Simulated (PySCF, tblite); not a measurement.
# C₇H₇FO: changes of charge, part 3 of 3

tblite 0.8.0 and PySCF 2.14.0. Atoms count from 0.

### 16 Changes of charge: wB97X-D3(BJ)/ma-def2-SVP

This step combines the energies above: geometries from PBE0-D3(BJ)/def2-SVP, zero-point and thermal terms from PBE0-D3(BJ)/def2-SVP.

What the job is given:

```
{"job": {"kind": "rx", "dirs": [1], "geom": {"xc": "PBE0", "basis": "def2-SVP", "d3": "d3bj", "grid": 1}, "hess": 1, "level": {"xc": "wB97X", "basis": "ma-def2-SVP", "d3": "d3bj", "solvents": ["N,N-dimethylformamide"]}}, "charge": 0, "multiplicity": 1}
C      2.629654     0.389955     0.592664
O      1.730020    -0.673082     0.447597
C      0.421766    -0.399680     0.289512
C     -0.434096    -1.502303     0.144591
C     -1.797024    -1.301654    -0.021829
C     -2.342388    -0.015568    -0.048493
C     -1.475598     1.055958     0.096461
F     -1.961558     2.296892     0.075967
C     -0.103165     0.896452     0.264930
H      2.631118     1.050055    -0.292724
H      2.406417     0.997141     1.487692
H      3.626577    -0.054269     0.705264
H      0.000823    -2.502432     0.166840
H     -2.456413    -2.165448    -0.134137
H     -3.410258     0.163418    -0.178066
H      0.513808     1.787495     0.372112
```

Output (the driver's rows laid out field by field):

```text
ionisation and electron attachment, wB97X-D3(BJ)/ma-def2-SVP // PBE0-D3(BJ)/def2-SVP

row 1
  change                  oxidation
  charge                  1
  multiplicity            2
  vertical_ev             8.6723
  vertical_s2             0.782
  formula                 C7H7FO
  smiles                  CO[C]1C=C(F)C=C[CH+]1
  kept                    yes
  pieces                  1
  point_group             Cs
  adiabatic_electronic_ev 8.4287
  adiabatic_ev            8.4079
  free_energy_ev          8.3807
  s2                      0.783
  bonds_moved             1 2 1.346 1.295; 5 6 1.386 1.432; 2 3 1.403 1.446; 6 7 1.333 1.301
  spin_on                 5 C 0.428; 3 C 0.352; 1 O 0.204; 4 C -0.163
  charge_moved            5 C 0.159; 1 O 0.14; 3 C 0.127; 2 C 0.097
  vertical_back_ev        8.1727
  relaxation_parent_ev    0.256
  relaxation_ion_ev       0.2436
  reorganisation_ev       0.4996
  solution                solvent N,N-dimethylformamide, absolute_potential_v 6.3151, solvation_parent_kj -19.56, solvation_ion_kj -218.86
```

Run time: 50 min. Hardware: 1 thread of Arm Neoverse V1, shared host; peak memory 1.1 GiB.

Energy taken up on oxidation, or given off on reduction (eV; adiabatic with zero-point energy):

| change | product | vertical | adiabatic | free energy | reorganisation | ⟨S²⟩ |
| --- | --- | --- | --- | --- | --- | --- |
| oxidation (multiplicity 2) | CO[C]1C=C(F)C=C[CH+]1 | 8.67 | 8.41 | 8.38 | 0.50 | 0.78 |

On oxidation to multiplicity 2 charge changes most on C5 (+0.16 e), O1 (+0.14 e), C3 (+0.13 e); the spin sits on C5 (0.43), C3 (0.35), O1 (0.20); the bond O1–C2 goes from 1.346 to 1.295 Å; the absolute potential is 6.32 V in N,N-dimethylformamide.

### 17 Single point (C₇H₇FO): TPSS/ma-def2-SVP

Geometry: PBE0-D3(BJ)/def2-SVP.

The job, as its differences from that of step 16:

```diff
@@ -1,2 +1,2 @@
-{"job": {"kind": "rx", "dirs": [1], "geom": {"xc": "PBE0", "basis": "def2-SVP", "d3": "d3bj", "grid": 1}, "hess": 1, "level": {"xc": "wB97X", "basis": "ma-def2-SVP", "d3": "d3bj", "solvents": ["N,N-dimethylformamide"]}}, "charge": 0, "multiplicity": 1}
+{"job": {"kind": "sp", "xc": "TPSS", "basis": "ma-def2-SVP", "grid": 3, "scf": {"conv": 1e-10, "max_cycle": 100}}, "charge": 0, "multiplicity": 1}
 C      2.629654     0.389955     0.592664
```

What it wrote:

```text
final grid: 195832 points
cycle   1  E = -445.6683921880  dE =  1.211e+00  |g| = 6.861e-01  |ddm| = 1.054e+01
cycle   2  E = -445.4881996917  dE =  1.802e-01  |g| = 1.156e+00  |ddm| = 4.507e+00
cycle   3  E = -445.7522077341  dE = -2.640e-01  |g| = 2.476e-01  |ddm| = 3.536e+00
cycle   4  E = -445.7668610437  dE = -1.465e-02  |g| = 7.117e-02  |ddm| = 6.167e-01
cycle   5  E = -445.7678683529  dE = -1.007e-03  |g| = 3.558e-02  |ddm| = 2.051e-01
cycle   6  E = -445.7682107202  dE = -3.424e-04  |g| = 1.016e-02  |ddm| = 9.858e-02
cycle   7  E = -445.7682358163  dE = -2.510e-05  |g| = 4.359e-03  |ddm| = 2.946e-02
cycle   8  E = -445.7682410729  dE = -5.257e-06  |g| = 6.723e-04  |ddm| = 1.091e-02
cycle   9  E = -445.7682411719  dE = -9.897e-08  |g| = 3.112e-04  |ddm| = 1.700e-03
cycle  10  E = -445.7682411990  dE = -2.711e-08  |g| = 6.240e-05  |ddm| = 7.890e-04
cycle  11  E = -445.7682412000  dE = -1.002e-09  |g| = 2.190e-05  |ddm| = 1.938e-04
cycle  12  E = -445.7682412001  dE = -9.823e-11  |g| = 8.492e-06  |ddm| = 5.253e-05
converged SCF energy = -445.7682412001
```

Wall time 45 s (1 thread of Arm Neoverse V1, shared host); peak memory 0.75 GiB.

### 18 Single point (C7H7FO+ (doublet)): TPSS/ma-def2-SVP

Geometry: PBE0-D3(BJ)/def2-SVP, that of another charge or spin state.

The job, as its differences from that of step 17:

```diff
@@ -1,2 +1,2 @@
-{"job": {"kind": "sp", "xc": "TPSS", "basis": "ma-def2-SVP", "grid": 3, "scf": {"conv": 1e-10, "max_cycle": 100}}, "charge": 0, "multiplicity": 1}
+{"job": {"kind": "sp", "xc": "TPSS", "basis": "ma-def2-SVP", "grid": 3, "scf": {"conv": 1e-10, "max_cycle": 100}}, "charge": 1, "multiplicity": 2}
 C      2.629654     0.389955     0.592664
```

What it wrote:

```text
final grid: 195832 points
cycle   1  E = -445.3919647396  dE =  1.487e+00  |g| = 4.248e-01  |ddm| = 7.451e+00
cycle   2  E = -445.0851135037  dE =  3.069e-01  |g| = 9.453e-01  |ddm| = 2.938e+00
cycle   3  E = -445.4167831929  dE = -3.317e-01  |g| = 2.932e-01  |ddm| = 1.950e+00
cycle   4  E = -445.4567129468  dE = -3.993e-02  |g| = 1.241e-01  |ddm| = 6.184e-01
cycle   5  E = -445.4632753364  dE = -6.562e-03  |g| = 5.361e-02  |ddm| = 2.384e-01
cycle   6  E = -445.4645839040  dE = -1.309e-03  |g| = 1.940e-02  |ddm| = 1.273e-01
cycle   7  E = -445.4647961111  dE = -2.122e-04  |g| = 6.670e-03  |ddm| = 5.362e-02
cycle   8  E = -445.4648194132  dE = -2.330e-05  |g| = 2.610e-03  |ddm| = 1.721e-02
cycle   9  E = -445.4648235700  dE = -4.157e-06  |g| = 1.526e-03  |ddm| = 8.052e-03
cycle  10  E = -445.4648249510  dE = -1.381e-06  |g| = 8.483e-04  |ddm| = 4.648e-03
cycle  11  E = -445.4648252882  dE = -3.373e-07  |g| = 5.450e-04  |ddm| = 2.335e-03
cycle  12  E = -445.4648254780  dE = -1.898e-07  |g| = 1.980e-04  |ddm| = 1.445e-03
cycle  13  E = -445.4648255032  dE = -2.524e-08  |g| = 9.261e-05  |ddm| = 6.695e-04
cycle  14  E = -445.4648255079  dE = -4.702e-09  |g| = 6.546e-05  |ddm| = 3.174e-04
cycle  15  E = -445.4648255090  dE = -1.033e-09  |g| = 5.638e-05  |ddm| = 1.843e-04
cycle  16  E = -445.4648255107  dE = -1.769e-09  |g| = 1.404e-05  |ddm| = 1.347e-04
cycle  17  E = -445.4648255108  dE = -4.275e-11  |g| = 1.274e-05  |ddm| = 5.001e-05
cycle  18  E = -445.4648255109  dE = -9.140e-11  |g| = 5.695e-06  |ddm| = 3.387e-05
converged SCF energy = -445.4648255109
```

Run time: 99 s. Hardware: 1 thread of Arm Neoverse V1, shared host; peak memory 0.75 GiB.

### 19 Single point (C₇H₇FO): TPSS/ma-def2-SVP

Geometry: PBE0-D3(BJ)/def2-SVP, that of another charge or spin state.

What the job is given:

```
{"job": {"kind": "sp", "xc": "TPSS", "basis": "ma-def2-SVP", "grid": 3, "scf": {"conv": 1e-10, "max_cycle": 100}}, "charge": 0, "multiplicity": 1}
C      2.589097     0.318477     1.003796
O      1.567095    -0.660908     0.791506
C      0.373310    -0.350013     0.397854
C     -0.517443    -1.480082     0.252116
C     -1.820325    -1.283895    -0.160526
C     -2.263824     0.011199    -0.438195
C     -1.364907     1.116219    -0.292564
F     -1.826494     2.299622    -0.571676
C     -0.064054     0.964767     0.120974
H      2.809320     0.837501     0.059569
H      2.268191     1.030804     1.777727
H      3.467023    -0.239562     1.343286
H     -0.114836    -2.469453     0.480006
H     -2.499773    -2.131003    -0.270735
H     -3.285473     0.216385    -0.768012
H      0.579284     1.838784     0.219259
```

What it wrote:

```text
final grid: 195832 points
cycle   1  E = -445.6569239641  dE =  1.219e+00  |g| = 6.921e-01  |ddm| = 9.951e+00
cycle   2  E = -445.4737900185  dE =  1.831e-01  |g| = 1.150e+00  |ddm| = 4.099e+00
cycle   3  E = -445.7425517977  dE = -2.688e-01  |g| = 2.485e-01  |ddm| = 3.243e+00
cycle   4  E = -445.7580782730  dE = -1.553e-02  |g| = 7.210e-02  |ddm| = 5.697e-01
cycle   5  E = -445.7591356297  dE = -1.057e-03  |g| = 3.628e-02  |ddm| = 1.956e-01
cycle   6  E = -445.7594935066  dE = -3.579e-04  |g| = 1.063e-02  |ddm| = 9.835e-02
cycle   7  E = -445.7595212299  dE = -2.772e-05  |g| = 4.707e-03  |ddm| = 3.142e-02
cycle   8  E = -445.7595274091  dE = -6.179e-06  |g| = 1.097e-03  |ddm| = 1.192e-02
cycle   9  E = -445.7595277104  dE = -3.013e-07  |g| = 2.691e-04  |ddm| = 2.272e-03
cycle  10  E = -445.7595277288  dE = -1.838e-08  |g| = 7.333e-05  |ddm| = 7.021e-04
cycle  11  E = -445.7595277301  dE = -1.313e-09  |g| = 2.534e-05  |ddm| = 1.754e-04
cycle  12  E = -445.7595277303  dE = -1.356e-10  |g| = 1.074e-05  |ddm| = 5.829e-05
cycle  13  E = -445.7595277303  dE = -1.239e-11  |g| = 7.525e-06  |ddm| = 2.608e-05
converged SCF energy = -445.7595277303
```

It took 48 s on 1 thread of Arm Neoverse V1, shared host; peak memory 0.74 GiB.

### 20 Single point (C₇H₇FO+ (doublet), CO[C]1C=C(F)C=C[CH+]1): TPSS/ma-def2-SVP

Geometry: PBE0-D3(BJ)/def2-SVP.

The job, as its differences from that of step 19:

```diff
@@ -1,2 +1,2 @@
-{"job": {"kind": "sp", "xc": "TPSS", "basis": "ma-def2-SVP", "grid": 3, "scf": {"conv": 1e-10, "max_cycle": 100}}, "charge": 0, "multiplicity": 1}
+{"job": {"kind": "sp", "xc": "TPSS", "basis": "ma-def2-SVP", "grid": 3, "scf": {"conv": 1e-10, "max_cycle": 100}}, "charge": 1, "multiplicity": 2}
 C      2.589097     0.318477     1.003796
```

What it wrote:

```text
final grid: 195832 points
cycle   1  E = -445.3978976543  dE =  1.478e+00  |g| = 4.290e-01  |ddm| = 7.029e+00
cycle   2  E = -445.1294897176  dE =  2.684e-01  |g| = 9.085e-01  |ddm| = 2.766e+00
cycle   3  E = -445.4359834657  dE = -3.065e-01  |g| = 2.525e-01  |ddm| = 1.792e+00
cycle   4  E = -445.4654512147  dE = -2.947e-02  |g| = 1.002e-01  |ddm| = 4.989e-01
cycle   5  E = -445.4695726222  dE = -4.121e-03  |g| = 4.657e-02  |ddm| = 2.013e-01
cycle   6  E = -445.4706724977  dE = -1.100e-03  |g| = 1.484e-02  |ddm| = 1.007e-01
cycle   7  E = -445.4707970457  dE = -1.245e-04  |g| = 5.353e-03  |ddm| = 4.082e-02
cycle   8  E = -445.4708116259  dE = -1.458e-05  |g| = 2.518e-03  |ddm| = 1.440e-02
cycle   9  E = -445.4708152853  dE = -3.659e-06  |g| = 1.459e-03  |ddm| = 7.584e-03
cycle  10  E = -445.4708168096  dE = -1.524e-06  |g| = 6.802e-04  |ddm| = 4.838e-03
cycle  11  E = -445.4708171140  dE = -3.044e-07  |g| = 2.620e-04  |ddm| = 1.781e-03
cycle  12  E = -445.4708171570  dE = -4.298e-08  |g| = 1.528e-04  |ddm| = 1.023e-03
cycle  13  E = -445.4708171707  dE = -1.370e-08  |g| = 6.303e-05  |ddm| = 3.937e-04
cycle  14  E = -445.4708171729  dE = -2.151e-09  |g| = 4.058e-05  |ddm| = 1.906e-04
cycle  15  E = -445.4708171734  dE = -5.458e-10  |g| = 3.128e-05  |ddm| = 1.136e-04
cycle  16  E = -445.4708171739  dE = -5.024e-10  |g| = 1.252e-05  |ddm| = 8.168e-05
cycle  17  E = -445.4708171740  dE = -5.480e-11  |g| = 7.549e-06  |ddm| = 3.595e-05
converged SCF energy = -445.4708171740
```

Run time: 96 s. Hardware: 1 thread of Arm Neoverse V1, shared host; peak memory 0.75 GiB.

### 21 Changes of charge: TPSS/ma-def2-SVP

This step combines the energies above: geometries from PBE0-D3(BJ)/def2-SVP, zero-point and thermal terms from PBE0-D3(BJ)/def2-SVP.

What the job is given:

```
{"job": {"kind": "rx", "dirs": [1], "geom": {"xc": "PBE0", "basis": "def2-SVP", "d3": "d3bj", "grid": 1}, "hess": 1, "level": {"xc": "TPSS", "basis": "ma-def2-SVP", "grid": 3, "scf": {"conv": 1e-10, "max_cycle": 100}}}, "charge": 0, "multiplicity": 1}
C      2.629654     0.389955     0.592664
O      1.730020    -0.673082     0.447597
C      0.421766    -0.399680     0.289512
C     -0.434096    -1.502303     0.144591
C     -1.797024    -1.301654    -0.021829
C     -2.342388    -0.015568    -0.048493
C     -1.475598     1.055958     0.096461
F     -1.961558     2.296892     0.075967
C     -0.103165     0.896452     0.264930
H      2.631118     1.050055    -0.292724
H      2.406417     0.997141     1.487692
H      3.626577    -0.054269     0.705264
H      0.000823    -2.502432     0.166840
H     -2.456413    -2.165448    -0.134137
H     -3.410258     0.163418    -0.178066
H      0.513808     1.787495     0.372112
```

Output (the driver's rows laid out field by field):

```text
ionisation and electron attachment, TPSS/ma-def2-SVP // PBE0-D3(BJ)/def2-SVP

row 1
  change                  oxidation
  charge                  1
  multiplicity            2
  vertical_ev             8.2564
  vertical_s2             0.76
  formula                 C7H7FO
  smiles                  CO[C]1C=C(F)C=C[CH+]1
  kept                    yes
  pieces                  1
  point_group             Cs
  adiabatic_electronic_ev 8.0933
  adiabatic_ev            8.0725
  free_energy_ev          8.0454
  s2                      0.762
  bonds_moved             1 2 1.346 1.295; 5 6 1.386 1.432; 2 3 1.403 1.446; 6 7 1.333 1.301
  spin_on                 5 C 0.387; 3 C 0.319; 1 O 0.213; 4 C -0.114
  charge_moved            1 O 0.145; 5 C 0.145; 3 C 0.117; 7 F 0.087
  vertical_back_ev        7.8562
  relaxation_parent_ev    0.2371
  relaxation_ion_ev       0.163
  reorganisation_ev       0.4001
```

Run time: 4.8 min. Hardware: 1 thread of Arm Neoverse V1, shared host; peak memory 0.75 GiB.

Energy taken up on oxidation, or given off on reduction (eV; adiabatic with zero-point energy):

| change | product | vertical | adiabatic | free energy | reorganisation | ⟨S²⟩ |
| --- | --- | --- | --- | --- | --- | --- |
| oxidation (multiplicity 2) | CO[C]1C=C(F)C=C[CH+]1 | 8.26 | 8.07 | 8.05 | 0.40 | 0.76 |

On oxidation to multiplicity 2 charge changes most on O1 (+0.14 e), C5 (+0.14 e), C3 (+0.12 e); the spin sits on C5 (0.39), C3 (0.32), O1 (0.21); the bond O1–C2 goes from 1.346 to 1.295 Å.

### 22 Summary of results

The summary covers parts 1 to 3.

| quantity | value |
| --- | --- |
| strongest single infrared mode (GFN2-xTB) | 1466 cm⁻¹, 145 km/mol |
| zero-point energy (GFN2-xTB) | 75.8 kcal/mol |
| point group | Cs |
| rotational constants (main isotopes) | 2.83, 1.29, 0.89 GHz |
| ionisation energy (wB97X-D3(BJ)/ma-def2-SVP) | vertical 8.67 eV, adiabatic 8.41 eV |
| ionisation energy (TPSS/ma-def2-SVP) | vertical 8.26 eV, adiabatic 8.07 eV |

**Reading.** All 42 modes are real, so the xTB geometry is a minimum. The strongest single mode, at 1466 cm⁻¹, is spread over many atoms; the largest shares are those of C2, C4. Unscaled tight-binding wavenumbers are off by several per cent, some by more. Its intensities can rank the bands wrongly. Over 6 steps the energy fell by 0.039 eV; of the close pairs, C6–F7 changed most, 1.351 to 1.333 Å (PBE0/def2-SVP). At wB97X-D3(BJ)/ma-def2-SVP, relaxation with the zero-point term after oxidation moves the energy taken up from 8.67 eV (vertical) to 8.41 eV (adiabatic, with zero-point energy).
